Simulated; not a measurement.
# CaMn2As2 (P-3m1): which magnetic order lies lowest

Program: an electronic-structure code. Level of theory: DFT PBE, scalar-relativistic, plane waves, PAW. These are calculated values, not measurements.

## 1. The system as given

The structure is trigonal, space group P-3m1 (No. 164). Conventional cell: a = 4.013 Å, b = 4.013 Å, c = 6.976 Å, α = 90.00°, β = 90.00°, γ = 120.00°. Ca (site symmetry -3m) is surrounded by 6 As at 2.98 Å. Mn (site symmetry 3m) has 4 As at 2.42 to 2.45 Å as nearest neighbours. As (site symmetry 3m) has 4 Mn at 2.42 to 2.45 Å and 3 Ca at 2.98 Å as nearest neighbours.

As a file:

```cif
data_structure
_symmetry_space_group_name_H-M 'P-3m1'
_symmetry_Int_Tables_number 164
_cell_length_a 4.0131
_cell_length_b 4.0131
_cell_length_c 6.9758
_cell_angle_alpha 90.000
_cell_angle_beta 90.000
_cell_angle_gamma 120.000
_cell_volume 97.30
loop_
_atom_site_label
_atom_site_type_symbol
_atom_site_symmetry_multiplicity
_atom_site_Wyckoff_symbol
_atom_site_fract_x
_atom_site_fract_y
_atom_site_fract_z
_atom_site_occupancy
Ca1 Ca 1 a 0.00000 0.00000 0.00000 1
Mn1 Mn 2 d 0.33333 0.66667 0.61641 1
As1 As 2 d 0.66667 0.33333 0.73037 1
```

This cell comes from an earlier session at PBE: 19.459 Å³/atom at -0.02 GPa, on a 6×6×4 mesh.

## 2. Antiferromagnetic, in the primitive chemical cell

Input file input.yaml:

```yaml
crystal:
  lattice:
    - [4.0131391142, 0.0, 0.0]
    - [-2.0065695571, 3.4754804218, 0.0]
    - [0.0, 0.0, 6.9757620268]
  atoms:
    - { symbol: Ca, position: [0.0, 0.0, 0.0] }
    - { symbol: Mn, position: [0.3333333333, 0.6666666667, 0.616409288], spin: 3.5 }
    - { symbol: Mn, position: [0.6666666667, 0.3333333333, 0.383590712], spin: -3.5 }
    - { symbol: As, position: [0.6666666667, 0.3333333333, 0.7303704303] }
    - { symbol: As, position: [0.3333333333, 0.6666666667, 0.2696295697] }
basis:
  ecutwfc: 300
  ecutrho_ratio: 4
kpoints:
  mp_grid: { grid: [6, 6, 4] }
hamiltonian:
  xc: pbe
scf:
  occupations: { method: gaussian, width: 0.05 }
  lower_state_search: "off"
output:
  forces: true
  stress: true
  eigenvalues: true
  populations: true
magnetization:
  spin_polarized: true
```

The run is started by

```sh
> dft run input.yaml --threads 1 --pin off --max-ram 2560MiB --backend cpu --events-out ev --progress --plain --runs-dir out
```

Q: Estimate wall time and peak memory on 1 thread of Intel Xeon Platinum 8488C (Sapphire Rapids), shared host.

About 15 s, with a peak of 0.46 GiB.
